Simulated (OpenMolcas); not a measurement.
# Fe⁴⁺ among point charges: CASSCF and CASPT2 levels and susceptibility

How does a field of 3 point charges split the states of Fe⁴⁺, and what χT follows?

Program: OpenMolcas 26.06. Level of theory: state-averaged CASSCF and CASPT2, spin-orbit coupling by RASSI with atomic mean-field integrals. These are calculated values, not measurements, unless marked.

## 1. The system

```
Species                           : Fe⁴⁺ (iron, Z = 26, 22 electrons)
Basis                             : ANO-RCC-VTZP [6s5p3d2f1g], 59 functions
Scalar Hamiltonian                : DKH2, point nucleus
Inactive shells                   : 1s 2s 2p 3s 3p
Active space                      : 4 electrons in 5 orbitals (3d)
Some configurations of this space : 3d⁴
Orbitals                          : optimised for each spin and parity, averaged over all roots
```

Outer shells as boxes (Hund's rule):

3d4
```
3d [↑ ][↑ ][↑ ][↑ ][  ]
```

The ion sits among 3 point charges of -1.5 e arranged as a planar triangle (D3h), 1.88 Å from the ion.

Each step is its own input file, run in one work folder so that later steps find the files of earlier ones. Labels, J, g values, rates, χT and fits are worked out afterwards by a script from the matrices that RASSI stores.

## 2. GATEWAY and SEWARD: basis and integrals

a.inp reads:

```
&GATEWAY
Coord
1

Fe 0.0 0.0 0.0
Basis=ANO-RCC-VTZP
Group=NoSym
NoMove
AngMom=0.0 0.0 0.0
AMFI
XField
3 Angstrom 0
1.880000 0.000000 0.000000 -1.500000
-0.940000 1.628128 0.000000 -1.500000
-0.940000 -1.628128 0.000000 -1.500000
&SEWARD
```

On the command line:

```
$ OMP_NUM_THREADS=1 MOLCAS_MEM=1689 MOLCAS_PROJECT=a pymolcas a.inp > a.log
```

Output:

```text
Basis set label: FE.ANO-RCC...6S5P3D2F1G.

      Electronic valence basis set:
      ------------------
      Associated Effective Charge  26.000000 au
      Associated Actual Charge     26.000000 au
      Nuclear Model: Point charge

      Shell  nPrim  nBasis  Cartesian Spherical Contaminant
         s      21       6        X
         p      15       5        X
         d      10       3                 X
         f       6       2                 X
         g       4       1                 X
                  Relativistic Douglas-Kroll-Hess integrals:
                    - DKH order of Hamiltonian: 2
                    - DKH order of Properties : 0
                  Atomic mean-field integrals
```

## 3. Reference wave functions, quintets, 5 roots

a.inp reads:

```
&RASSCF
FileOrb=start.orb
Symmetry=1
Spin=5
nActEl=4 0 0
Inactive=9
Ras2=5
CIRoot=5 5 1
SDav=5
CIMx=300
Iter=120 100
PrWF=0.3
OrbListing=Nothing
MaxOrb=0
>>> COPY $Project.JobIph JOB001
```

On the command line:

```
$ OMP_NUM_THREADS=1 MOLCAS_MEM=1689 MOLCAS_PROJECT=a pymolcas a.inp > a.log
```

start.orb holds the contracted functions of the basis, ordered by shell, or the orbitals of the step before.

Output, cut to the lines that bear on the results:

```text
[...]
      Number of active orbitals                  5
[...]
      Spin quantum number                      2.0
[...]
      Active orbitals                            5
[...]
      Number of CSFs                             5
      Number of root(s) required                 5
[...]
      Convergence after  9 iterations
[...]
      Natural orbitals and occupation numbers for root  1
      sym 1:   1.000000   1.000000   1.000000   1.000000   0.000000
      Natural orbitals and occupation numbers for root  2
      sym 1:  -0.000000   1.000000   1.000000   1.000000   1.000000
      Natural orbitals and occupation numbers for root  3
      sym 1:   1.000000   1.000000   1.000000  -0.000000   1.000000
::    RASSCF root number  1 Total energy:  -1272.58248066
::    RASSCF root number  2 Total energy:  -1272.58248066
::    RASSCF root number  3 Total energy:  -1272.56071508
::    RASSCF root number  4 Total energy:  -1272.56071508
::    RASSCF root number  5 Total energy:  -1272.55642264
```

## 4. CASSCF: triplets, 45 roots

a.inp reads:

```
&RASSCF
FileOrb=start.orb
Symmetry=1
Spin=3
nActEl=4 0 0
Inactive=9
Ras2=5
CIRoot=45 45 1
SDav=45
CIMx=300
Iter=120 100
PrWF=0.3
OrbListing=Nothing
MaxOrb=0
>>> COPY $Project.JobIph JOB002
```

Output, cut to the lines that bear on the results:

```text
[...]
      Number of active orbitals                  5
[...]
      Spin quantum number                      1.0
[...]
      Active orbitals                            5
[...]
      Number of CSFs                            45
      Number of root(s) required                45
[...]
      Convergence after  7 iterations
[...]
      Natural orbitals and occupation numbers for root  1
      sym 1:   1.037886   0.954234   0.930374   0.954289   0.123216
      Natural orbitals and occupation numbers for root  2
      sym 1:   0.123216   0.954289   0.930374   0.954234   1.037886
      Natural orbitals and occupation numbers for root  3
      sym 1:   0.587332   0.780470   0.547169   1.101726   0.983302
::    RASSCF root number  1 Total energy:  -1272.45473463
::    RASSCF root number  2 Total energy:  -1272.45473463
::    RASSCF root number  3 Total energy:  -1272.45461923
[...]
::    RASSCF root number 27 Total energy:  -1272.41394510
::    RASSCF root number 28 Total energy:  -1272.41394510
::    RASSCF root number 29 Total energy:  -1272.40994838
::    RASSCF root number 30 Total energy:  -1272.40993714
```

## 5. CASSCF: singlets, 50 roots

a.inp reads:

```
&RASSCF
FileOrb=start.orb
Symmetry=1
Spin=1
nActEl=4 0 0
Inactive=9
Ras2=5
CIRoot=50 50 1
SDav=50
CIMx=300
Iter=120 100
PrWF=0.3
OrbListing=Nothing
MaxOrb=0
>>> COPY $Project.JobIph JOB003
```

Output, cut to the lines that bear on the results:

```text
[...]
      Number of active orbitals                  5
[...]
      Spin quantum number                      0.0
[...]
      Active orbitals                            5
[...]
      Number of CSFs                            50
      Number of root(s) required                50
[...]
      Convergence after  7 iterations
[...]
      Natural orbitals and occupation numbers for root  1
      sym 1:   0.447988   1.197943   0.708138   1.197943   0.447988
      Natural orbitals and occupation numbers for root  2
      sym 1:   0.484637   1.004752   0.309888   1.218832   0.981892
      Natural orbitals and occupation numbers for root  3
      sym 1:   0.484455   1.218832   0.981939   1.004752   0.310022
::    RASSCF root number  1 Total energy:  -1272.39958177
::    RASSCF root number  2 Total energy:  -1272.39856073
::    RASSCF root number  3 Total energy:  -1272.39856073
[...]
::    RASSCF root number 27 Total energy:  -1272.32925541
::    RASSCF root number 28 Total energy:  -1272.32925541
::    RASSCF root number 29 Total energy:  -1272.30610858
::    RASSCF root number 30 Total energy:  -1272.30111164
```

## 6. State interaction with spin-orbit coupling

a.inp reads:

```
&RASSI
NrOfJobIphs=3 5 45 50
1 2 3 4 5
1 2 3 4 5 6 7 8 9 10 11 12 13 14 15 16 17 18 19 20 21 22 23 24 25 26 27
28 29 30 31 32 33 34 35 36 37 38 39 40 41 42 43 44 45
1 2 3 4 5 6 7 8 9 10 11 12 13 14 15 16 17 18 19 20 21 22 23 24 25 26 27
28 29 30 31 32 33 34 35 36 37 38 39 40 41 42 43 44 45 46 47 48 49 50
IphNames
JOB001
JOB002
JOB003
EJob
SpinOrbit
DIPRint=1.0
SOCoupling=1000.0
Subsets=2
Property=9
'ANGMOM' 1 'ANGMOM' 2 'ANGMOM' 3 'MLTPL  1' 1 'MLTPL  1' 2 'MLTPL  1' 3
'AMFI' 1 'AMFI' 2 'AMFI' 3
SOProperty=3
'ANGMOM' 1 'ANGMOM' 2 'ANGMOM' 3
```

Output, cut to the lines that bear on the results:

```text
SPIN-FREE ENERGIES:
  (Shifted by EMIN (a.u.) =      -1272.5824806585)
 SF State       Relative EMIN(au)   Rel lowest level(eV)    D:o, cm**(-1)      L_eff
     1             0.0000000000        0.0000000000              0.0000         2.0
     2             0.0000000019        0.0000000529              0.0004         2.0
     3             0.0217655792        0.5922715822           4776.9925         2.0
     4             0.0217655800        0.5922716056           4776.9927         2.0
     5             0.0260580214        0.7090748860           5719.0746         2.0
     6             0.1277460235        3.4761463881          28037.0114         4.9
     7             0.1277460254        3.4761464378          28037.0118         4.9
     8             0.1278614333        3.4792868469          28062.3409         4.8
     9             0.1278614333        3.4792868469          28062.3409         4.8
    10             0.1282011064        3.4885298226          28136.8906         4.9
[...]
Eigenvalues of complex Hamiltonian:
   -----------------------------------
  (Shifted by EMIN (a.u.) =      -1272.5824806585)
 SO State       Relative EMIN(au)   Rel lowest level(eV)    D:o, cm**(-1)     J-value
     1            -0.0028021965        0.0000000000              0.0000         1.5
     2            -0.0027997377        0.0000669091              0.5397         1.5
     3            -0.0015162198        0.0349932086            282.2393         2.1
     4            -0.0015162199        0.0349932082            282.2393         2.1
     5            -0.0002234102        0.0701723500            565.9782         2.3
     6            -0.0002234083        0.0701724027            565.9786         2.3
     7             0.0010776439        0.1055758368            851.5266         2.1
     8             0.0010776462        0.1055759002            851.5271         2.1
     9             0.0023869877        0.1412048969           1138.8943         1.6
    10             0.0023869877        0.1412048969           1138.8943         1.6
    11             0.0197851013        0.6146316856           4957.3389         1.5
[...]
```

These steps: 24 s of run time, 1 thread, shared host.

Spin-free states, with their symmetry labels:

```
state  degeneracy  E (cm-1)  free-ion L (%)
   5E           2         0         D (100)
   5E           2      4777         D (100)
  5A1           1      5719         D (100)
   3E           2     28037          H (89)
   3E           2     28062          H (90)
  3A2           1     28137          H (92)
  3A1           1     28161          H (87)
  3A2           1     28162          H (87)
   3E           2     28876          H (84)
   3E           2     31607         H (100)
  3A2           1     31703          P (92)
   3E           2     31977          P (66)
  3A1           1     32509          F (92)
  3A2           1     32510          F (92)
   3E           2     32933          F (91)
  3A2           1     34732          F (87)
   3E           2     34867          F (64)
  3A1           1     36034          G (91)
   3E           2     36220          G (90)
   3E           2     36943          G (87)
   3E           2     36989          G (84)
  3A2           1     37866          G (83)
  3A1           1     37869          G (83)
  1A1           1     40142          I (97)
```

With spin-orbit coupling:

| E (cm-1) | Degeneracy | Label | 2S+1 | g |
| --- | --- | --- | --- | --- |
| 0.0 | 1 | A1 | 5 |  |
| 0.5 | 1 | A2 | 5 |  |
| 282.2 | 2 | E | 5 |  |
| 566.0 | 2 | E | 5 | 0.00 0.00 4.01 |
| 851.5 | 2 |  | 5 | 0.00 0.00 8.01 |
| 1139 | 2 | E | 5 | 0.00 0.00 12.01 |
| 4957 | 2 | E | 5 | 0.00 0.00 5.35 |
| 4967 | 1 | A1 | 5 |  |
| 5244 | 1 | A2 | 5 |  |
| 5282 | 2 | E | 5 | 0.00 0.00 2.77 |
| 5397 | 2 | E | 5 | 0.00 0.00 6.23 |
| 5652 | 2 |  | 5 | 0.00 0.00 10.00 |
| 6427 | 2 | E | 5 | 0.00 0.00 7.77 |
| 6522 | 2 | E | 5 | 0.00 0.00 3.88 |
| 6550 | 1 | A1 | 5 |  |
| 28137 | 2 | E | 3 | 0.00 0.00 0.55 |
| 28165 | 1 | A1 | 3 |  |
| 28232 | 2 | E | 3 | 0.00 0.00 2.31 |
| 28428 | 1 | A2 | 3 |  |
| 28500 | 2 | E | 3 | 0.00 0.00 2.53 |
| 28539 | 2 | E | 3 | 0.00 0.00 4.23 |
| 28679 | 1 | A2 | 3 |  |
| 28680 | 1 | A1 | 3 |  |
| 28925 | 2 | E | 3 | 0.00 0.00 2.92 |

The table of states holds 24 of 66 computed; the rest, higher up, is left out. Labels of spin-orbit levels are those of the rotation subgroup (D3 for D3h). Principal g values are given for doublets only; a zero marks a field direction without first-order Zeeman splitting.

Powder χT (cm³ K/mol): 0.50 at 2 K, 0.52 at 5 K, 0.55 at 10 K, 0.60 at 20 K, 0.74 at 50 K, 0.96 at 100 K, 1.15 at 150 K, 1.32 at 200 K, 1.47 at 250 K, 1.61 at 300 K.

[end of part 1 of 2]

Of two timed runs behind this, the shorter took 22 s of wall time and the longer 24 s, on one thread (processor not recorded).
